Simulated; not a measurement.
# Al3NiPt2: a trial structure relaxed, part 2 of 2

The task: take a trial cell of Al3NiPt2 to zero force and stress.

DFT PBE, scalar-relativistic, plane waves, PAW. The steps go on from the part before.

## (4) Full relaxation

The end of the coarse run is made exact in the group found at a tolerance of 0.06 Å and reduced to its primitive cell. The moments had died out, so spin is switched off.

File input.yaml:

```yaml
crystal:
  lattice:
    - [3.0936296824, 0.0, 0.0]
    - [0.0, 3.0936296824, 0.0]
    - [0.0, 0.0, 8.7319576209]
  atoms:
    - { symbol: Al, position: [0.0, 0.0, 0.8470360366] }
    - { symbol: Al, position: [0.0, 0.0, 0.1529639634] }
    - { symbol: Al, position: [0.0, 0.0, 0.5] }
    - { symbol: Ni, position: [0.5, 0.5, 0.0] }
    - { symbol: Pt, position: [0.5, 0.5, 0.3280180889] }
    - { symbol: Pt, position: [0.5, 0.5, 0.6719819111] }
basis:
  ecutwfc: 420
kpoints:
  mp_grid: { grid: [12, 12, 4] }
hamiltonian:
  xc: pbe
scf:
  occupations: { method: gaussian, width: 0.1 }
output:
  forces: true
  stress: true
  eigenvalues: true
relax:
  adjacent_minimum: "off"
  f_tol: 0.01
  max_steps: 80
  cell: { stress_tol: 0.05 }
```

Launch:

```
dft run input.yaml --threads 1 --pin off --max-ram 2560MiB --backend cpu --events-out ev --progress --plain --runs-dir out
```

Output:

```text
Warning: RAYON_NUM_THREADS=1 ignored (pool sized by the plan → 1); use --threads N
Engine: dft, x86_64-unknown-linux-gnu
Pseudopotentials: kind: paw
Pseudopotential: Al, paw, valence charge 3, recommended cutoff 420 eV (normal), Al.paw
Pseudopotential: Ni, paw, valence charge 18, recommended cutoff 420 eV (normal), Ni.paw
Pseudopotential: Pt, paw, valence charge 18, recommended cutoff 420 eV (normal), Pt.paw
Functional definition: PBE
  parameter kappa = 0.804
  parameter beta = 0.06672455060314922
  exchange = pbe_x(kappa = kappa, mu = beta*pi^2/3)
  correlation = pbe_c(beta = beta)
Crystal: 6 atoms, lattice volume = 83.570 Å³
Basis set: ecut = 420 eV, 1653 PW (Γ), exchange–correlation on 48×48×120 points (8 copies of the dense FFT grid, shifted against one another)
Bands: 38, of which v1, the nominal top of the filled ones, is band 32 counted from 1 (31 counted from 0)
Symmetry: 16 space group operations
Space group: P4/mmm (ITA 123), of the structure as read, at distance tolerance 4.4e-5 Å
k-points: 84 of 576
Non-local potential: Al, projectors of the file, l = 0: 2, l = 1: 2, l = 2: 1
Non-local potential: Ni, projectors of the file, l = 0: 3, l = 1: 2, l = 2: 3, l = 3: 1
Non-local potential: Pt, projectors of the file, l = 0: 3, l = 1: 2, l = 2: 2, l = 3: 1
PAW form: soft (Blöchl's): semilocal exchange-correlation on the pseudo side does not see the compensation charge
PAW one-centre angular grid: Al, 110 points (default); XC on 64 Gauss nodes
PAW one-centre angular grid: Ni, 590 points (default); XC on 64 Gauss nodes
PAW one-centre angular grid: Pt, 590 points (default); XC on 64 Gauss nodes
Initial density: superposition of atomic densities (neutral atoms: chi_scale 0, normalization atom), corrected by the library's trained network
Initial wavefunctions: pseudopotential atomic-orbital guess
Functional: x = pbe(κ = 0.804, μ = 0.2195149727645171), c = pbe(β = 0.06672455060314922)
SCF iter   1: F=—  HF=-32503.217176 eV  |F-HF|=—  |Δ(HF+E_count)|=         —  Δρ=4.48e-3  dr2=1.86e-2  ethr=1.77e-3  ⟨swp⟩=6.9  Hψ=13083  notcnv=0  defer=4
preconditioner: auto → Kerker (q_TF=auto, 2.603 Å⁻¹)  [metal: Δε(μ)=0.044 eV  Ē_g=7.311 eV  σ=0.100 eV  W_gap=0.24  n_scr=26 (ndim 8)  ℏωp=25.4 eV  f_vac=0.000  D(μ)=2.00/eV (n_scr^D=8)]
SCF iter   2: F=—  HF=-32503.216926 eV  |F-HF|=—  |Δ(HF+E_count)|=   2.50e-4  Δρ=1.47e-3  dr2=3.84e-3  ethr=2.95e-5  ⟨swp⟩=1.7  Hψ=4051  notcnv=0  defer=6
SCF iter   3: F=—  HF=-32503.216774 eV  |F-HF|=—  |Δ(HF+E_count)|=   1.52e-4  Δρ=7.11e-4  dr2=1.04e-3  ethr=6.09e-6  ⟨swp⟩=1.0  Hψ=3067  notcnv=0  defer=6
SCF iter   4: F=—  HF=-32503.216681 eV  |F-HF|=—  |Δ(HF+E_count)|=   9.32e-5  Δρ=1.87e-4  dr2=5.86e-5  ethr=1.66e-6  ⟨swp⟩=1.2  Hψ=3118  notcnv=0  defer=6
SCF iter   5: F=—  HF=-32503.216593 eV  |F-HF|=—  |Δ(HF+E_count)|=   8.81e-5  Δρ=4.22e-5  dr2=3.72e-6  ethr=9.30e-8  ⟨swp⟩=2.1  Hψ=4794  notcnv=0  defer=6
SCF iter   6: F=—  HF=-32503.216592 eV  |F-HF|=—  |Δ(HF+E_count)|=   3.24e-7  Δρ=1.31e-5  dr2=3.16e-7  ethr=5.90e-9  ⟨swp⟩=2.4  Hψ=4948  notcnv=0  defer=6
SCF iter   7: F=-32503.216592 eV  HF=-32503.216592 eV  |F-HF|=6.12e-8  |Δ(HF+E_count)|=   3.77e-8  Δρ=6.77e-6  dr2=6.25e-8  ethr=1.59e-10  ⟨swp⟩=7.8  Hψ=13100  notcnv=0
SCF 1 converged in 7 iterations: F = -32503.216592 eV  dr2 = 6.25e-8
relax step   1: F+E_penalty+E_count = -32503.21659213 eV  Δ(F+E_penalty+E_count) = +0.000e0 eV  max|allowed force component| = 6.355e-2 eV/Å  Δτ_max = 0.0000 Å  P = -0.123 GPa  Ω = 83.570 Å³  (7 SCF iters, dr2 threshold 1.00e-7 eV, accepted)
Crystal: 6 atoms, lattice volume = 83.480 Å³
Basis set: ecut = 420 eV, 1637 PW (Γ), exchange–correlation on 48×48×120 points (8 copies of the dense FFT grid, shifted against one another)
Initial density: handed on by an earlier stage of this run
Initial wavefunctions: those handed on with the density
iter 1 solved again at ethr=2.51e-6 eV; its pass at ethr=3.10e-3 eV (dr2=1.58e-3 eV) is discarded
SCF iter   1: F=—  HF=-32503.222383 eV  |F-HF|=—  |Δ(HF+E_count)|=         —  Δρ=1.72e-3  dr2=1.79e-3  ethr=2.51e-6  ⟨swp⟩=2.2  Hψ=16835  notcnv=0
preconditioner: auto → Kerker (q_TF=auto, 2.603 Å⁻¹)  [metal: Δε(μ)=0.013 eV  Ē_g=7.313 eV  σ=0.100 eV  W_gap=0.08  n_scr=26 (ndim 8)  ℏωp=25.4 eV  f_vac=0.000  D(μ)=2.06/eV (n_scr^D=8)]
SCF iter   2: F=—  HF=-32503.222218 eV  |F-HF|=—  |Δ(HF+E_count)|=   1.65e-4  Δρ=9.38e-4  dr2=6.43e-4  ethr=2.51e-6  ⟨swp⟩=1.0  Hψ=3192  notcnv=0
SCF iter   3: F=—  HF=-32503.222135 eV  |F-HF|=—  |Δ(HF+E_count)|=   8.25e-5  Δρ=1.21e-4  dr2=3.03e-5  ethr=1.02e-6  ⟨swp⟩=2.4  Hψ=4540  notcnv=0
SCF iter   4: F=—  HF=-32503.222053 eV  |F-HF|=—  |Δ(HF+E_count)|=   8.23e-5  Δρ=5.68e-5  dr2=3.10e-6  ethr=4.81e-8  ⟨swp⟩=1.2  Hψ=3460  notcnv=0
SCF iter   5: F=—  HF=-32503.222052 eV  |F-HF|=—  |Δ(HF+E_count)|=   6.46e-7  Δρ=2.93e-5  dr2=9.86e-7  ethr=4.91e-9  ⟨swp⟩=2.0  Hψ=5559  notcnv=0
SCF iter   6: F=-32503.222052 eV  HF=-32503.222052 eV  |F-HF|=2.76e-8  |Δ(HF+E_count)|=   8.13e-8  Δρ=4.19e-6  dr2=3.38e-8  ethr=9.52e-10  ⟨swp⟩=5.6  Hψ=12466  notcnv=0
SCF 2 converged in 6 iterations: F = -32503.222052 eV  dr2 = 3.38e-8
relax step   2: F+E_penalty+E_count = -32503.22205216 eV  Δ(F+E_penalty+E_count) = -5.460e-3 eV  max|allowed force component| = 1.156e-2 eV/Å  Δτ_max = 0.0071 Å  P = -0.002 GPa  Ω = 83.480 Å³  energy of the carried Pulay correction = +3.589e-5 eV  (6 SCF iters, dr2 threshold 6.00e-7 eV, accepted)
Crystal: 6 atoms, lattice volume = 83.463 Å³
Basis set: ecut = 420 eV, 1645 PW (Γ), exchange–correlation on 48×48×120 points (8 copies of the dense FFT grid, shifted against one another)
iter 1 solved again at ethr=1.31e-6 eV; its pass at ethr=3.10e-3 eV (dr2=8.28e-4 eV) is discarded
SCF iter   1: F=—  HF=-32503.224478 eV  |F-HF|=—  |Δ(HF+E_count)|=         —  Δρ=1.57e-3  dr2=8.90e-4  ethr=1.31e-6  ⟨swp⟩=3.0  Hψ=18301  notcnv=0
preconditioner: auto → Kerker (q_TF=auto, 2.603 Å⁻¹)  [metal: Δε(μ)=0.032 eV  Ē_g=7.312 eV  σ=0.100 eV  W_gap=0.18  n_scr=26 (ndim 8)  ℏωp=25.4 eV  f_vac=0.000  D(μ)=2.26/eV (n_scr^D=18)]
SCF iter   2: F=—  HF=-32503.224376 eV  |F-HF|=—  |Δ(HF+E_count)|=   1.02e-4  Δρ=8.55e-4  dr2=2.99e-4  ethr=1.31e-6  ⟨swp⟩=1.0  Hψ=3192  notcnv=0
SCF iter   3: F=—  HF=-32503.224264 eV  |F-HF|=—  |Δ(HF+E_count)|=   1.12e-4  Δρ=9.19e-5  dr2=8.75e-6  ethr=4.74e-7  ⟨swp⟩=2.4  Hψ=4686  notcnv=0
SCF iter   4: F=—  HF=-32503.224264 eV  |F-HF|=—  |Δ(HF+E_count)|=   3.41e-7  Δρ=4.16e-5  dr2=1.54e-6  ethr=1.39e-8  ⟨swp⟩=2.2  Hψ=4462  notcnv=0
iter 5 did not close the SCF: its close was put off for the readings that it lacked (scf_convergence_deferred on its scf_iter line)
SCF iter   5: F=-32503.224263 eV  HF=-32503.224263 eV  |F-HF|=3.04e-7  |Δ(HF+E_count)|=   2.64e-7  Δρ=1.56e-5  dr2=3.05e-7  ethr=2.44e-9  ⟨swp⟩=2.1  Hψ=4830  notcnv=0
SCF iter   6: F=-32503.224263 eV  HF=-32503.224263 eV  |F-HF|=2.33e-8  |Δ(HF+E_count)|=   3.12e-8  Δρ=3.30e-6  dr2=2.48e-8  ethr=4.85e-10  ⟨swp⟩=2.9  Hψ=10647  notcnv=0
SCF 3 converged in 6 iterations: F = -32503.224263 eV  dr2 = 2.48e-8
relax step   3: F+E_penalty+E_count = -32503.22426338 eV  Δ(F+E_penalty+E_count) = -2.211e-3 eV  max|allowed force component| = 8.604e-3 eV/Å  Δτ_max = 0.0036 Å  P = -0.038 GPa  Ω = 83.463 Å³  energy of the carried Pulay correction = +4.313e-5 eV  (6 SCF iters, dr2 threshold 6.00e-7 eV, accepted)
[... 11 lines left out ...]
relax step   4: F+E_penalty+E_count = -32503.22539374 eV  Δ(F+E_penalty+E_count) = -1.130e-3 eV  max|allowed force component| = 1.865e-2 eV/Å  Δτ_max = 0.0062 Å  P = +0.108 GPa  Ω = 83.358 Å³  energy of the carried Pulay correction = +8.523e-5 eV  (6 SCF iters, dr2 threshold 8.53e-8 eV, accepted)
[... 12 lines left out ...]
relax step   5: F+E_penalty+E_count = -32503.22592484 eV  Δ(F+E_penalty+E_count) = -5.311e-4 eV  max|allowed force component| = 3.560e-2 eV/Å  Δτ_max = 0.0076 Å  P = -0.034 GPa  Ω = 83.382 Å³  energy of the carried Pulay correction = +7.555e-5 eV  (7 SCF iters, dr2 threshold 2.18e-7 eV, accepted)
[... 11 lines left out ...]
relax step   6: F+E_penalty+E_count = -32503.22610667 eV  Δ(F+E_penalty+E_count) = -1.818e-4 eV  max|allowed force component| = 3.375e-2 eV/Å  Δτ_max = 0.0082 Å  P = +0.038 GPa  Ω = 83.324 Å³  energy of the carried Pulay correction = +9.891e-5 eV  (6 SCF iters, dr2 threshold 7.92e-8 eV, accepted)
[... 10 lines left out ...]
relax step   7: F+E_penalty+E_count = -32503.22620853 eV  Δ(F+E_penalty+E_count) = -1.019e-4 eV  max|allowed force component| = 4.928e-3 eV/Å  Δτ_max = 0.0033 Å  P = -0.001 GPa  Ω = 83.356 Å³  energy of the carried Pulay correction = +8.590e-5 eV  (6 SCF iters, dr2 threshold 7.12e-8 eV, accepted)
Basis set: ecut = 420 eV, 1607 PW (Γ), exchange–correlation on 48×48×128 points (8 copies of the dense FFT grid, shifted against one another)
Initial wavefunctions: pseudopotential atomic-orbital guess (no wavefunctions were taken with the density)
iter 1 solved again at ethr=1.35e-7 eV; its pass at ethr=3.10e-3 eV (dr2=8.52e-5 eV) is discarded
SCF iter   1: F=—  HF=-32503.226338 eV  |F-HF|=—  |Δ(HF+E_count)|=         —  Δρ=3.47e-4  dr2=2.92e-6  ethr=1.35e-7  ⟨swp⟩=3.0  Hψ=21496  notcnv=0
preconditioner: auto → Kerker (q_TF=auto, 2.604 Å⁻¹)  [metal: Δε(μ)=0.038 eV  Ē_g=7.315 eV  σ=0.100 eV  W_gap=0.21  n_scr=26 (ndim 8)  ℏωp=25.4 eV  f_vac=0.000  D(μ)=2.14/eV (n_scr^D=10)]
SCF iter   2: F=—  HF=-32503.226463 eV  |F-HF|=—  |Δ(HF+E_count)|=   1.25e-4  Δρ=1.78e-4  dr2=1.14e-6  ethr=4.64e-9  ⟨swp⟩=2.1  Hψ=5233  notcnv=0
SCF iter   3: F=—  HF=-32503.226515 eV  |F-HF|=—  |Δ(HF+E_count)|=   5.19e-5  Δρ=1.32e-5  dr2=5.25e-8  ethr=1.80e-9  ⟨swp⟩=2.1  Hψ=4509  notcnv=0
SCF iter   4: F=—  HF=-32503.226515 eV  |F-HF|=—  |Δ(HF+E_count)|=   9.23e-8  Δρ=2.86e-6  dr2=2.95e-9  ethr=8.33e-11  ⟨swp⟩=2.0  Hψ=3924  notcnv=0
SCF iter   5: F=—  HF=-32503.226515 eV  |F-HF|=—  |Δ(HF+E_count)|=   8.29e-9  Δρ=1.09e-6  dr2=6.24e-10  ethr=4.68e-12  ⟨swp⟩=2.0  Hψ=5798  notcnv=0
SCF iter   6: F=—  HF=-32503.226515 eV  |F-HF|=—  |Δ(HF+E_count)|=  7.20e-10  Δρ=2.74e-7  dr2=1.45e-10  ethr=1.00e-12  ⟨swp⟩=2.0  Hψ=3806  notcnv=0
SCF iter   7: F=-32503.226515 eV  HF=-32503.226515 eV  |F-HF|=2.91e-11  |Δ(HF+E_count)|=  1.46e-11  Δρ=1.49e-7  dr2=2.68e-11  ethr=1.00e-12  ⟨swp⟩=3.4  Hψ=8951  notcnv=0
SCF 8 converged in 7 iterations: F = -32503.226515 eV  dr2 = 2.68e-11
relax step   8: F+E_penalty+E_count = -32503.22651465 eV  Δ(F+E_penalty+E_count) = -3.061e-4 eV  max|allowed force component| = 5.433e-3 eV/Å  Δτ_max = 0.0000 Å  P = +0.010 GPa  Ω = 83.356 Å³  stress off target by 4.15e-2 GPa  SCF on the basis re-selected at this cell (its energy is not comparable with the rows above)  (7 SCF iters)
basis re-selected at this cell: Δ(F+E_penalty+E_count) = -3.061e-4 eV, ΔP = +0.011 GPa vs the last step (what re-selecting the basis moved, of the pressure what is left beyond the Pulay correction that the steps carried, after the strain that the cell walked since its last selection, with what the two solves' SCF thresholds leave and, on support functions, any second-order correction that the steps lacked; it is no measure of the basis error at this ecutwfc). The dense FFT grid was sized anew with the basis: this SCF ran on 24×24×64 points, the steps before it on 24×24×60, so part of this shift can come from that change (see relax.cell in the input reference). This SCF's stress stands 4.15e-2 GPa from its target on what of the cell is left free (relax.cell.stress_tol is 5.00e-2 GPa) and its largest allowed force component is 5.43e-3 eV/Å (relax.f_tol is 1.00e-2 eV/Å): within both
SCF converged after 7 iterations
Free energy (F): -32503.226515 eV
Harris-Foulkes:  -32503.226515 eV  (|F-HF|=2.91e-11)
Internal energy: -32503.215834 eV  (E = F + TS)
E sigma→0 (E₀):  -32503.221174 eV
Entropy (-TS):   -0.010681 eV (-1.780 meV/atom)
Fermi energy:    16.039239 eV
--- Per-component energies (eV) ---
  E_band       = -770.716618
  E_kinetic    = 1639.577861
  E_local      = -8844.845871  (includes V_loc(G=0)·N_el)
  E_nonlocal   = 1065.808981
  E_hartree    = 3649.972583
  E_xc         = -732.833055
  E_vxc        = -809.003222  (∫ρ·V_xc dr)
  E_paw        = -21944.239786  (= ΣΔE_a)
  E_vpaw       = -1122.200737  (= ΣTr[D̂ρ^β])
  E_aug_tail   = 0.000908  (compensation charges beyond the density's cutoff)
  E_ewald      = -7336.657454
  E_smearing   = -0.010681  (= −TS)
  E_closure    = 0.000000  (closes the sum)
  Σ components = -32503.226515   (vs F -32503.226515, Δ=0.00e0)
--- Forces (eV/Å), atoms counted from 1 ---
  atom   1  Al     0.00000000     0.00000000    -0.00543325
  atom   2  Al     0.00000000     0.00000000     0.00543325
  atom   3  Al    -0.00000000    -0.00000000     0.00000000
  atom   4  Ni     0.00000000     0.00000000     0.00000000
  atom   5  Pt     0.00000000     0.00000000    -0.00293744
  atom   6  Pt     0.00000000     0.00000000     0.00293744
  max |Σ_I F_I| component: 5.42e-19 eV/Å
--- Stress (GPa, compression-positive) ---
       -0.005748       0.000000       0.000000
        0.000000      -0.005748       0.000000
        0.000000       0.000000       0.041544
  P = ⅓ Tr σ = 0.0100 GPa (0.100 kbar)
--- Band table (eV; the first three rows and the last of 84) ---
  k-point 0: bands = ["-87.1950", "-82.8989", "-82.8982", "-47.6265", "-47.6265", "-47.5641", "-37.1766", "-37.1497", "-37.1073", "-37.1073", "-37.1053", "-37.1053", "4.5596", "6.3337", "6.7188", "10.1738", "10.2743", "10.4078", "10.6602", "12.0561", "12.3641", "12.3641", "12.8620", "12.8620", "13.2105", "13.5893", "13.6654", "14.2824", "14.2824", "14.4498", "15.4073", "15.7058", "20.3189", "20.3543", "20.3543", "22.5877", "22.9659", "22.9659"]
  k-point 1: bands = ["-87.1950", "-82.8989", "-82.8982", "-47.6265", "-47.6265", "-47.5641", "-37.1766", "-37.1497", "-37.1073", "-37.1073", "-37.1053", "-37.1053", "4.6724", "5.7186", "7.4863", "9.6428", "10.4121", "10.4184", "10.6548", "12.0611", "12.3413", "12.3413", "12.9051", "12.9051", "13.2124", "13.5907", "13.6639", "14.2534", "14.2534", "14.4500", "15.2231", "16.3922", "19.5539", "20.5568", "20.5568", "21.9940", "21.9940", "22.6056"]
  k-point 2: bands = ["-87.1950", "-82.8989", "-82.8982", "-47.6265", "-47.6265", "-47.5641", "-37.1766", "-37.1498", "-37.1073", "-37.1073", "-37.1053", "-37.1053", "4.8849", "5.2836", "8.2150", "8.9916", "10.4166", "10.4536", "10.6493", "12.0619", "12.3211", "12.3211", "12.9466", "12.9466", "13.2142", "13.5921", "13.6624", "14.2233", "14.2233", "14.4502", "15.1707", "17.2483", "18.5609", "21.0334", "21.0334", "21.2402", "21.2402", "22.6261"]
  k-point 83: bands = ["-87.1937", "-82.8928", "-82.8921", "-47.6378", "-47.6378", "-47.5621", "-37.1959", "-37.1959", "-37.1936", "-37.1936", "-37.1582", "-37.1326", "8.6510", "9.0859", "9.8898", "9.8898", "10.8785", "10.8785", "11.2788", "11.3004", "12.2986", "12.5893", "12.5893", "14.3887", "14.3887", "14.8175", "14.8397", "14.9325", "14.9345", "14.9554", "14.9554", "17.1998", "17.2475", "17.5913", "17.8391", "17.8698", "17.8947", "17.8947"]
--- Relaxed structure (7 steps of the walk, 7 accepted, 1 SCFs on fresh bases) ---
  F+E_penalty+E_count = -32503.22651465 eV   max|allowed force component| = 5.433e-3 eV/Å   (the final SCF, on the basis selected at the relaxed cell)
  cell:  # Å, volume = 83.3565 Å³
    - [3.022213015281261, -2.89590952215334e-34, 0.0]
    - [-2.89590952215334e-34, 3.022213015281261, 0.0]
    - [0.0, 0.0, 9.126182542494954]
  atoms:
    - { symbol: Al, position: [3.6902933793709105e-35, -2.7114840975278854e-35, 0.8493737303519142] }
    - { symbol: Al, position: [5.246660933108891e-35, 1.9333003206588959e-35, 0.15062626964808584] }
    - { symbol: Al, position: [4.213135604454763e-35, 5.228422250838524e-36, 0.5] }
    - { symbol: Ni, position: [0.5, 0.5, -8.277656393952708e-21] }
    - { symbol: Pt, position: [0.5, 0.5, 0.3253879333189248] }
    - { symbol: Pt, position: [0.5, 0.5, 0.6746120666810754] }
```

It took 3.8 min on 1 thread of Intel Xeon at 2.50GHz (Skylake/Cascade Lake), shared host; peak memory 0.53 GiB.

Relaxation path:

```
step  E - E(step 1) (eV/cell)  largest force component (eV/Å)  pressure (GPa)  volume (Å³)
   1                   0.0000                          0.0636           -0.12        83.57
   2                  -0.0055                          0.0116            0.00        83.48
   3                  -0.0077                          0.0086           -0.04        83.46
   4                  -0.0088                          0.0187            0.11        83.36
   5                  -0.0093                          0.0356           -0.03        83.38
   6                  -0.0095                          0.0337            0.04        83.32
   7                  -0.0096                          0.0049            0.00        83.36
   8                  -0.0099                          0.0054            0.01        83.36
```

Step 1 is the start. Step 8 repeats the geometry before it on a plane-wave basis chosen anew for that cell, so its energy need not be comparable with the rows above.

|  | before | after | change |
| --- | --- | --- | --- |
| a (Å) | 3.094 | 3.022 | -2.3 % |
| b (Å) | 3.094 | 3.022 | -2.3 % |
| c (Å) | 8.732 | 9.126 | +4.5 % |
| volume (Å³/atom) | 13.93 | 13.89 | -0.3 % |
| shortest distance (Å) | 2.563 | 2.541 | -0.9 % |
| space group (0.01 Å) | P4/mmm | P4/mmm | same |

The run keeps the 16 symmetry operations of the start, so it could not have lowered the symmetry.

## (5) Results

This closing draws on all 2 parts. Changes of volume or cell count from the first structure of part 1.

| quantity | value |
| --- | --- |
| symmetry at the end (tolerance 0.05 Å) | space group P4/mmm (No. 123) |
| conventional cell | a = 3.022 Å, b = 3.022 Å, c = 9.126 Å, α = 90.00°, β = 90.00°, γ = 90.00° |
| volume | 13.89 Å³/atom |
| energy over the elements | -0.83 eV/atom |
| gap on the mesh | none (metal) |

What this shows: The space group P4/mmm (No. 123) is kept, and the volume per atom shrinks by 6.5 % from the first guess. A negative formation energy is needed for stability but isn't enough; other structures and compounds were not set against it here. No finished test with a distortion of lower symmetry is shown, so the end may be a saddle point. Spin-orbit coupling is left out for Pt. A spin-polarised run here lost its starting moments, which speaks against magnetism, though one start doesn't rule it out. Other magnetic orders were not searched.
